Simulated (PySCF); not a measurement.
**C₃H₆B₂O: spin-spin couplings at several levels of theory**

How much do the spin-spin couplings of C₃H₆B₂O (`BOBC#CC`) depend on the level of theory, and what does each level cost?

The runs use PySCF 2.14.0, with density-fitted response routines of our own; the level of theory stands in each step. All values are computed, except where a source is named. Atoms count from 0, in the outputs and in this text.

### 1 The starting structure

12 atoms, charge 0, multiplicity 1; geometry from: GFN2-xTB. The atoms were then displaced at random by about 0.01 Å, so the start is not that level's minimum.

Bonds of the start (Å): B0–O1 1.31, O1–B2 1.32, B2–C3 1.48, C3–C4 1.24, C4–C5 1.45, B0–H6 1.20, B0–H7 1.16, B2–H8 1.16, C5–H9 1.09, C5–H10 1.08, C5–H11 1.10.

### 2 Geometry optimisation at PBE0-D3(BJ)/def2-SVP

What the job is given:

```
{"job": {"xc": "PBE0", "basis": "def2-SVP", "d3": "d3bj", "grid": 1, "shake": 0.01, "kind": "geom"}, "charge": 0, "multiplicity": 1}
B      3.039040     0.506920     0.718860
O      2.072370     0.000280    -0.000510
B      1.096350    -0.523930    -0.715650
C     -0.309740    -0.323090    -0.317060
C     -1.503280    -0.183930    -0.019830
C     -2.895850    -0.001580     0.343220
H      3.415530     1.617830     0.461230
H      3.502850    -0.075920     1.603770
H      1.383650    -1.155130    -1.646820
H     -3.428600    -0.951380     0.234230
H     -3.357470     0.738850    -0.293800
H     -2.975160     0.322800     1.388060
```

Command:

```bash
OMP_NUM_THREADS=1 python probes_run.py task.json out
```

One launch serves the whole session: the jobs run in the order shown.

Output:

```text
step   0  E = -242.38998531  max force = 0.063115
step   1  E = -242.39502561  max force = 0.013713
step   2  E = -242.39556049  max force = 0.006854
step   3  E = -242.39605531  max force = 0.011944
step   4  E = -242.39625449  max force = 0.003259
step   5  E = -242.39635225  max force = 0.001324
step   6  E = -242.39636032  max force = 0.000323
optimisation converged
```

Run time: 22 s. Hardware: 1 thread of Arm Neoverse V2, shared host; peak memory 0.46 GiB.

The steps of the relaxation:

```csv
step,energy from step 0 (eV),largest force component (eV/Å)
0,0.0000,3.2455
1,-0.1372,0.7052
2,-0.1517,0.3524
3,-0.1652,0.6142
4,-0.1706,0.1676
5,-0.1733,0.0681
6,-0.1735,0.0166
```

Distances of close pairs at the start and the end, largest changes first:

```csv
bond,before (Å),after (Å),change (Å)
B0–H7,1.157,1.211,+0.054
B2–H8,1.161,1.210,+0.049
B2–C3,1.475,1.523,+0.048
B0–O1,1.307,1.331,+0.024
O1–B2,1.319,1.342,+0.023
C5–H10,1.080,1.102,+0.021
C3–C4,1.238,1.220,-0.018
B0–H6,1.201,1.211,+0.010
```

The end geometry stands in the next job.

```csv
at the end point,value
point group (found at 0.08 Å tolerance),C1
"rotational constants (GHz, main isotopes)","14.805, 1.335, 1.248"
dipole moment (D),2.08
```

### 3 Indirect couplings: LDA/pcJ-1

What the job is given:

```
{"job": {"kind": "j", "xc": "LDA", "basis": "pcJ-1"}, "charge": 0, "multiplicity": 1}
B      3.108940     0.469836     0.597054
O      2.095686    -0.047141    -0.094645
B      1.055899    -0.564348    -0.766958
C     -0.370571    -0.321493    -0.292220
C     -1.527260    -0.150445     0.057082
C     -2.899806     0.060066     0.473283
H      3.511163     1.574165     0.306272
H      3.593967    -0.185616     1.492289
H      1.293532    -1.222559    -1.753941
H     -3.487240    -0.866953     0.382956
H     -3.380268     0.822083    -0.160846
H     -2.955703     0.404845     1.517414
```

Method: LDA/pcJ-1 indirect spin-spin coupling, non-relativistic, gas phase.

Output:

```text
coarse grid: 10240 points
cycle   1  E = -240.4764126957  dE =  4.290e-01  |g| = 7.930e-01  |ddm| = 3.099e+00
cycle   2  E = -239.8304059332  dE =  6.460e-01  |g| = 1.903e+00  |ddm| = 1.624e+00
cycle   3  E = -240.5579482724  dE = -7.275e-01  |g| = 4.291e-01  |ddm| = 1.274e+00
cycle   4  E = -240.5960146820  dE = -3.807e-02  |g| = 1.903e-01  |ddm| = 4.320e-01
cycle   5  E = -240.5999609118  dE = -3.946e-03  |g| = 1.545e-01  |ddm| = 2.071e-01
cycle   6  E = -240.6056784648  dE = -5.718e-03  |g| = 1.555e-02  |ddm| = 1.060e-01
cycle   7  E = -240.6057370937  dE = -5.863e-05  |g| = 5.632e-03  |ddm| = 1.810e-02
cycle   8  E = -240.6057451769  dE = -8.083e-06  |g| = 1.568e-03  |ddm| = 5.549e-03
final grid: 99480 points
cycle   9  E = -240.6754401631  dE = -1.725e-04  |g| = 6.616e-03  |ddm| = 2.287e-02
cycle  10  E = -240.6754267974  dE =  1.337e-05  |g| = 9.173e-03  |ddm| = 8.612e-03
cycle  11  E = -240.6754412710  dE = -1.447e-05  |g| = 4.697e-03  |ddm| = 7.694e-03
cycle  12  E = -240.6754452401  dE = -3.969e-06  |g| = 2.474e-03  |ddm| = 4.276e-03
cycle  13  E = -240.6754466223  dE = -1.382e-06  |g| = 7.987e-04  |ddm| = 1.828e-03
cycle  14  E = -240.6754467479  dE = -1.255e-07  |g| = 4.802e-05  |ddm| = 4.514e-04
cycle  15  E = -240.6754467484  dE = -4.864e-10  |g| = 2.130e-05  |ddm| = 7.037e-05
converged SCF energy = -240.6754467484

Indirect spin-spin couplings (Hz)
  i      j    bonds     total        FC       PSO       DSO        SD
  0 B    1 O    1    -15.858   -22.459     7.210    -0.084    -0.525
  0 B    2 B    2      4.982     5.369    -0.070    -0.374     0.056
  0 B    3 C    3      0.357     0.390     0.051    -0.079    -0.004
  0 B    6 H    1    123.906   123.908    -1.132     0.645     0.486
  0 B    7 H    1    123.593   123.592    -1.130     0.646     0.484
  0 B    8 H    3      0.708     0.774     0.524    -0.610     0.020
  0 B   10 H    6     -0.210    -0.189     0.150    -0.173     0.002
  1 O    2 B    1    -21.276   -26.794     6.158    -0.116    -0.523
  1 O    3 C    2     -2.544    -2.779     0.243    -0.008         -
  1 O    4 C    3     -0.366    -0.729     0.333     0.029         -
  1 O    5 C    4      0.380     0.365    -0.004     0.020         -
  1 O    6 H    2     -4.501    -5.556     0.911     0.144         -
  1 O    7 H    2     -4.403    -5.458     0.911     0.143         -
  1 O    8 H    2     -6.353    -7.172     0.704     0.115         -
  1 O    9 H    5     -1.031    -1.045    -0.072     0.086         -
  1 O   10 H    5     -0.220    -0.250    -0.044     0.074         -
  1 O   11 H    5     -1.720    -1.762    -0.006     0.047         -
  2 B    3 C    1     92.838    94.345    -1.996     0.262     0.228
  2 B    4 C    2     21.381    19.371     1.541    -0.128     0.596
  2 B    5 C    3      1.202     1.021     0.189    -0.072     0.065
  2 B    6 H    3      0.557     0.601     0.485    -0.558     0.029
  2 B    7 H    3      0.507     0.549     0.480    -0.552     0.030
  2 B    8 H    1    124.580   124.281    -1.121     0.930     0.491
  2 B    9 H    4     -1.084    -1.082     0.215    -0.221     0.005
  2 B   10 H    4     -0.943    -0.944     0.214    -0.226     0.013
  2 B   11 H    4     -0.977    -1.002     0.262    -0.246     0.008
  3 C    4 C    1    145.363   141.155     4.091     0.117         -
  3 C    5 C    2      8.916     9.357    -0.298    -0.144         -
  3 C    6 H    4     -1.681    -1.672     0.127    -0.136         -
  3 C    7 H    4     -1.688    -1.680     0.125    -0.133         -
  3 C    8 H    2     12.640    12.827    -0.098    -0.089         -
  3 C    9 H    3      0.999     0.782     0.634    -0.418         -
  3 C   10 H    3      0.707     0.505     0.614    -0.413         -
  3 C   11 H    3      1.178     0.966     0.628    -0.415         -
  4 C    5 C    1     51.757    53.783    -2.184     0.158         -
  4 C    8 H    3      1.737     1.216     0.825    -0.303         -
  4 C    9 H    2     -5.472    -5.289     0.048    -0.231         -
  4 C   10 H    2     -5.641    -5.516     0.095    -0.219         -
  4 C   11 H    2     -5.495    -5.273     0.015    -0.237         -
  5 C    6 H    6     -0.211    -0.198     0.089    -0.102         -
  5 C    7 H    6     -0.212    -0.200     0.088    -0.101         -
  5 C    8 H    4     -0.294    -0.305     0.204    -0.193         -
  5 C    9 H    1    104.596   102.774     1.277     0.545         -
  5 C   10 H    1    103.113   101.255     1.311     0.547         -
  5 C   11 H    1    105.578   103.778     1.256     0.544         -
  6 H    7 H    2     10.727    10.739     2.005    -2.017         -
  6 H    8 H    4     -2.299    -2.176     0.979    -1.102         -
  6 H    9 H    7      0.274     0.333     0.477    -0.535         -
  6 H   10 H    7      0.956     1.007     0.273    -0.324         -
  6 H   11 H    7      0.178     0.225     0.214    -0.260         -
  7 H    8 H    4     -2.307    -2.183     0.972    -1.095         -
  7 H    9 H    7      0.574     0.629     0.371    -0.426         -
  7 H   10 H    7      0.837     0.894     0.432    -0.490         -
  8 H    9 H    5      1.146     1.211     0.444    -0.508         -
  8 H   10 H    5     -0.270    -0.204     0.550    -0.616         -
  8 H   11 H    5      1.958     2.022     0.804    -0.867         -
  9 H   10 H    2    -12.779   -12.844     2.813    -2.748         -
  9 H   11 H    2    -10.597   -10.660     2.873    -2.810         -
 10 H   11 H    2    -11.939   -12.003     2.833    -2.769         -
```

Wall time 13 s (1 thread of Arm Neoverse V2, shared host); peak memory 0.7 GiB.

A choice of the couplings up to four bonds, sorted by the number of bonds, with means over like pairs; isotopes 11B, 13C, 1H, 17O:

```csv
pair,bonds,J (Hz),Fermi contact (Hz)
C3–C4,1,145.4,141.2
B2–H8,1,124.6,124.3
B0–H6,1,123.7,123.8
C5–H9,1,104.4,102.6
B2–C3,1,92.8,94.3
C4–C5,1,51.8,53.8
O1–B2,1,-21.3,-26.8
B0–O1,1,-15.9,-22.5
B2–C4,2,21.4,19.4
C3–H8,2,12.6,12.8
H9–H10,2,-11.8,-11.8
H6–H7,2,10.7,10.7
C3–C5,2,8.9,9.4
O1–H8,2,-6.4,-7.2
C4–H9,2,-5.5,-5.4
B0–B2,2,5.0,5.4
O1–H6,2,-4.5,-5.5
C4–H8,3,1.7,1.2
B2–C5,3,1.2,1.0
H6–H8,4,-2.3,-2.2
C3–H6,4,-1.7,-1.7
B2–H9,4,-1.0,-1.0
```

The spin-dipole term was solved for some atoms only; pairs without it lack that part.

The response was solved for the nuclei of B, C, H alone, so couplings that need other nuclei can be missing.

Quadrupole couplings from the field gradients of the same density:

```csv
atom,isotope,eQq/h (MHz),η
O1,17O,-4.723,0.18
B0,11B,3.921,0.54
B2,11B,3.222,0.63
```

### 4 Spin-spin couplings: PBE/pcJ-1

The job, as its differences from that of step 3:

```diff
@@ -1,2 +1,2 @@
-{"job": {"kind": "j", "xc": "LDA", "basis": "pcJ-1"}, "charge": 0, "multiplicity": 1}
+{"job": {"kind": "j", "xc": "PBE", "basis": "pcJ-1"}, "charge": 0, "multiplicity": 1}
 B      3.108940     0.469836     0.597054
```

Level: PBE/pcJ-1 indirect spin-spin coupling, non-relativistic, gas phase.

Output:

```text
coarse grid: 10240 points
cycle   1  E = -242.3650195259  dE =  4.612e-01  |g| = 7.789e-01  |ddm| = 3.090e+00
cycle   2  E = -241.7609995853  dE =  6.040e-01  |g| = 1.847e+00  |ddm| = 1.597e+00
cycle   3  E = -242.4457612755  dE = -6.848e-01  |g| = 4.147e-01  |ddm| = 1.258e+00
cycle   4  E = -242.4823570873  dE = -3.660e-02  |g| = 1.794e-01  |ddm| = 4.175e-01
cycle   5  E = -242.4861227865  dE = -3.766e-03  |g| = 1.408e-01  |ddm| = 1.917e-01
cycle   6  E = -242.4908782989  dE = -4.756e-03  |g| = 1.459e-02  |ddm| = 9.809e-02
cycle   7  E = -242.4909312916  dE = -5.299e-05  |g| = 5.234e-03  |ddm| = 1.750e-02
cycle   8  E = -242.4909380957  dE = -6.804e-06  |g| = 1.355e-03  |ddm| = 4.776e-03
final grid: 99480 points
cycle   9  E = -242.5529504660  dE = -1.631e-04  |g| = 1.567e-02  |ddm| = 3.086e-02
cycle  10  E = -242.5527532853  dE =  1.972e-04  |g| = 3.487e-02  |ddm| = 2.852e-02
cycle  11  E = -242.5529848154  dE = -2.315e-04  |g| = 7.772e-03  |ddm| = 2.238e-02
cycle  12  E = -242.5529984081  dE = -1.359e-05  |g| = 2.742e-03  |ddm| = 6.519e-03
cycle  13  E = -242.5529999514  dE = -1.543e-06  |g| = 1.036e-03  |ddm| = 2.252e-03
cycle  14  E = -242.5530001976  dE = -2.462e-07  |g| = 1.504e-04  |ddm| = 6.715e-04
cycle  15  E = -242.5530002046  dE = -7.024e-09  |g| = 1.905e-05  |ddm| = 1.704e-04
cycle  16  E = -242.5530002047  dE = -6.634e-11  |g| = 1.089e-05  |ddm| = 2.681e-05
converged SCF energy = -242.5530002047

Indirect spin-spin couplings (Hz)
  i      j    bonds     total        FC       PSO       DSO        SD
  0 B    1 O    1    -20.518   -26.571     6.763    -0.085    -0.625
  0 B    2 B    2      5.528     5.847    -0.002    -0.374     0.057
  0 B    3 C    3      1.346     1.379     0.052    -0.079    -0.006
  0 B    6 H    1    148.801   148.699    -1.097     0.639     0.560
  0 B    7 H    1    148.409   148.305    -1.094     0.640     0.559
  0 B    8 H    3      2.374     2.426     0.535    -0.610     0.023
  0 B   10 H    6     -0.280    -0.260     0.151    -0.173     0.002
  1 O    2 B    1    -25.803   -30.937     5.851    -0.117    -0.601
  1 O    3 C    2     -3.050    -3.274     0.232    -0.008         -
  1 O    4 C    3     -1.383    -1.689     0.277     0.029         -
  1 O    5 C    4      0.528     0.518    -0.010     0.020         -
  1 O    6 H    2     -5.087    -6.107     0.876     0.144         -
  1 O    7 H    2     -4.963    -5.982     0.877     0.143         -
  1 O    8 H    2     -7.262    -8.064     0.687     0.115         -
  1 O    9 H    5     -1.278    -1.290    -0.074     0.086         -
  1 O   10 H    5     -0.506    -0.534    -0.045     0.074         -
  1 O   11 H    5     -1.987    -2.027    -0.008     0.047         -
  2 B    3 C    1    106.909   108.357    -1.920     0.262     0.209
  2 B    4 C    2     23.713    21.521     1.584    -0.128     0.736
  2 B    5 C    3      1.719     1.535     0.185    -0.072     0.071
  2 B    6 H    3      2.137     2.172     0.493    -0.558     0.030
  2 B    7 H    3      2.087     2.121     0.488    -0.553     0.031
  2 B    8 H    1    151.322   150.945    -1.111     0.923     0.565
  2 B    9 H    4     -1.451    -1.452     0.218    -0.222     0.005
  2 B   10 H    4     -1.012    -1.014     0.216    -0.226     0.011
  2 B   11 H    4     -1.511    -1.536     0.263    -0.246     0.009
  3 C    4 C    1    153.361   149.090     4.152     0.120         -
  3 C    5 C    2      9.718    10.128    -0.266    -0.143         -
  3 C    6 H    4     -2.177    -2.168     0.127    -0.136         -
  3 C    7 H    4     -2.187    -2.178     0.125    -0.133         -
  3 C    8 H    2     14.503    14.690    -0.098    -0.090         -
  3 C    9 H    3      3.049     2.833     0.634    -0.418         -
  3 C   10 H    3      2.506     2.304     0.615    -0.413         -
  3 C   11 H    3      3.386     3.173     0.628    -0.415         -
  4 C    5 C    1     63.433    65.357    -2.082     0.158         -
  4 C    6 H    5      0.291     0.289     0.143    -0.140         -
  4 C    7 H    5      0.294     0.292     0.141    -0.139         -
  4 C    8 H    3      3.070     2.556     0.817    -0.303         -
  4 C    9 H    2     -8.838    -8.659     0.053    -0.232         -
  4 C   10 H    2     -9.144    -9.020     0.096    -0.220         -
  4 C   11 H    2     -8.808    -8.593     0.023    -0.238         -
  5 C    6 H    6     -0.264    -0.251     0.089    -0.102         -
  5 C    7 H    6     -0.265    -0.252     0.088    -0.101         -
  5 C    8 H    4     -0.415    -0.423     0.201    -0.193         -
  5 C    9 H    1    126.539   124.819     1.181     0.539         -
  5 C   10 H    1    124.808   123.055     1.212     0.542         -
  5 C   11 H    1    127.636   125.936     1.162     0.539         -
  6 H    7 H    2     13.710    13.727     2.005    -2.022         -
  6 H    8 H    4     -3.169    -3.048     0.982    -1.103         -
  6 H    9 H    7      0.299     0.356     0.478    -0.535         -
  6 H   10 H    7      0.989     1.039     0.274    -0.324         -
  6 H   11 H    7      0.228     0.274     0.214    -0.260         -
  7 H    8 H    4     -3.180    -3.059     0.975    -1.096         -
  7 H    9 H    7      0.625     0.679     0.372    -0.426         -
  7 H   10 H    7      0.861     0.917     0.434    -0.490         -
  8 H    9 H    5      1.393     1.457     0.445    -0.509         -
  8 H   10 H    5     -0.289    -0.224     0.551    -0.616         -
  8 H   11 H    5      2.291     2.353     0.805    -0.868         -
  9 H   10 H    2    -17.615   -17.681     2.820    -2.754         -
  9 H   11 H    2    -14.952   -15.016     2.881    -2.816         -
 10 H   11 H    2    -16.575   -16.640     2.841    -2.776         -
```

Wall time 18 s (1 thread of Arm Neoverse V2, shared host); peak memory 0.76 GiB.

In short: J(C3,C4) 153.4 Hz, J(B2,H8) 151.3 Hz, J(B0,H6) 148.6 Hz (means over like pairs).

### 5 Indirect couplings: KT2/pcJ-1

The job, as its differences from that of step 4:

```diff
@@ -1,2 +1,2 @@
-{"job": {"kind": "j", "xc": "PBE", "basis": "pcJ-1"}, "charge": 0, "multiplicity": 1}
+{"job": {"kind": "j", "xc": "KT2", "basis": "pcJ-1"}, "charge": 0, "multiplicity": 1}
 B      3.108940     0.469836     0.597054
```

With the program's defaults for keys left out, this is: KT2/pcJ-1 indirect spin-spin coupling, non-relativistic, gas phase.

Output:

```text
coarse grid: 10240 points
cycle   1  E = -246.9269241717  dE =  4.921e-01  |g| = 8.180e-01  |ddm| = 3.107e+00
cycle   2  E = -246.2280737546  dE =  6.989e-01  |g| = 1.938e+00  |ddm| = 1.635e+00
cycle   3  E = -247.0215303781  dE = -7.935e-01  |g| = 3.803e-01  |ddm| = 1.324e+00
cycle   4  E = -247.0513926289  dE = -2.986e-02  |g| = 1.919e-01  |ddm| = 4.308e-01
cycle   5  E = -247.0574767340  dE = -6.084e-03  |g| = 1.293e-01  |ddm| = 2.049e-01
cycle   6  E = -247.0616269202  dE = -4.150e-03  |g| = 1.516e-02  |ddm| = 9.901e-02
cycle   7  E = -247.0616833121  dE = -5.639e-05  |g| = 5.503e-03  |ddm| = 1.791e-02
cycle   8  E = -247.0616908076  dE = -7.495e-06  |g| = 1.321e-03  |ddm| = 5.336e-03
final grid: 99480 points
cycle   9  E = -247.1033336069  dE = -7.433e-04  |g| = 1.756e-02  |ddm| = 4.251e-02
cycle  10  E = -247.1033000714  dE =  3.354e-05  |g| = 1.760e-02  |ddm| = 2.614e-02
cycle  11  E = -247.1033599589  dE = -5.989e-05  |g| = 8.619e-03  |ddm| = 2.059e-02
cycle  12  E = -247.1033727812  dE = -1.282e-05  |g| = 4.509e-03  |ddm| = 7.798e-03
cycle  13  E = -247.1033779882  dE = -5.207e-06  |g| = 1.372e-03  |ddm| = 3.897e-03
cycle  14  E = -247.1033783744  dE = -3.862e-07  |g| = 3.056e-04  |ddm| = 9.823e-04
cycle  15  E = -247.1033783990  dE = -2.458e-08  |g| = 5.679e-05  |ddm| = 3.334e-04
cycle  16  E = -247.1033783997  dE = -7.675e-10  |g| = 1.741e-05  |ddm| = 5.068e-05
converged SCF energy = -247.1033783997

Indirect spin-spin couplings (Hz)
  i      j    bonds     total        FC       PSO       DSO        SD
  0 B    1 O    1    -10.628   -16.157     6.227    -0.086    -0.613
  0 B    2 B    2      3.240     3.508     0.045    -0.375     0.062
  0 B    3 C    3      0.533     0.571     0.053    -0.079    -0.012
  0 B    6 H    1    157.780   157.734    -1.040     0.624     0.463
  0 B    7 H    1    157.339   157.292    -1.038     0.625     0.461
  0 B    8 H    3      1.331     1.385     0.538    -0.612     0.020
  0 B    9 H    6     -0.151    -0.129     0.178    -0.202     0.003
  0 B   10 H    6     -0.312    -0.291     0.151    -0.174     0.002
  1 O    2 B    1    -16.393   -21.066     5.389    -0.117    -0.599
  1 O    3 C    2     -1.963    -2.207     0.251    -0.008         -
  1 O    4 C    3     -0.923    -1.176     0.224     0.029         -
  1 O    5 C    4      0.650     0.645    -0.015     0.020         -
  1 O    6 H    2     -5.739    -6.717     0.833     0.145         -
  1 O    7 H    2     -5.602    -6.580     0.834     0.144         -
  1 O    8 H    2     -8.815    -9.578     0.647     0.116         -
  1 O    9 H    5     -1.479    -1.489    -0.075     0.086         -
  1 O   10 H    5     -0.550    -0.578    -0.046     0.074         -
  1 O   11 H    5     -2.394    -2.432    -0.010     0.048         -
  2 B    3 C    1     93.561    94.869    -1.780     0.260     0.211
  2 B    4 C    2     20.710    18.597     1.545    -0.128     0.696
  2 B    5 C    3      1.834     1.651     0.185    -0.072     0.070
  2 B    6 H    3      1.037     1.074     0.496    -0.560     0.027
  2 B    7 H    3      0.961     0.996     0.491    -0.555     0.028
  2 B    8 H    1    162.911   162.590    -1.064     0.907     0.478
  2 B    9 H    4     -2.163    -2.165     0.219    -0.222     0.005
  2 B   10 H    4     -1.861    -1.862     0.217    -0.226     0.010
  2 B   11 H    4     -2.003    -2.029     0.263    -0.246     0.009
  3 C    4 C    1    136.866   133.073     3.676     0.118         -
  3 C    5 C    2      7.294     7.708    -0.270    -0.143         -
  3 C    6 H    4     -2.552    -2.542     0.126    -0.136         -
  3 C    7 H    4     -2.566    -2.556     0.124    -0.134         -
  3 C    8 H    2     19.098    19.282    -0.092    -0.092         -
  3 C    9 H    3      2.175     1.983     0.611    -0.419         -
  3 C   10 H    3      1.689     1.510     0.593    -0.414         -
  3 C   11 H    3      2.494     2.305     0.605    -0.416         -
  4 C    5 C    1     51.429    53.169    -1.897     0.157         -
  4 C    8 H    3      3.189     2.687     0.806    -0.303         -
  4 C    9 H    2     -9.938    -9.767     0.065    -0.236         -
  4 C   10 H    2    -10.153   -10.034     0.105    -0.224         -
  4 C   11 H    2     -9.971    -9.766     0.037    -0.241         -
  5 C    6 H    6     -0.348    -0.335     0.089    -0.102         -
  5 C    7 H    6     -0.350    -0.337     0.088    -0.101         -
  5 C    8 H    4     -0.411    -0.420     0.202    -0.194         -
  5 C    9 H    1    134.061   132.450     1.088     0.523         -
  5 C   10 H    1    132.092   130.450     1.116     0.526         -
  5 C   11 H    1    135.364   133.771     1.070     0.523         -
  6 H    7 H    2     19.884    19.904     2.022    -2.041         -
  6 H    8 H    4     -4.099    -3.977     0.986    -1.108         -
  6 H    9 H    7      0.395     0.454     0.478    -0.537         -
  6 H   10 H    7      1.284     1.335     0.274    -0.325         -
  6 H   11 H    7      0.353     0.400     0.215    -0.261         -
  7 H    8 H    4     -4.116    -3.994     0.980    -1.102         -
  7 H    9 H    7      0.855     0.911     0.372    -0.427         -
  7 H   10 H    7      1.109     1.166     0.434    -0.492         -
  8 H    9 H    5      1.681     1.746     0.446    -0.511         -
  8 H   10 H    5     -0.523    -0.457     0.552    -0.618         -
  8 H   11 H    5      2.725     2.789     0.806    -0.870         -
  9 H   10 H    2    -23.998   -24.053     2.841    -2.786         -
  9 H   11 H    2    -20.590   -20.643     2.901    -2.848         -
 10 H   11 H    2    -22.663   -22.718     2.862    -2.807         -
```

It took 18 s on 1 thread of Arm Neoverse V2, shared host; peak memory 0.77 GiB.

In short: J(B2,H8) 162.9 Hz, J(B0,H6) 157.6 Hz, J(C3,C4) 136.9 Hz (means over like pairs).

(Part 1 of 4 ends here.)
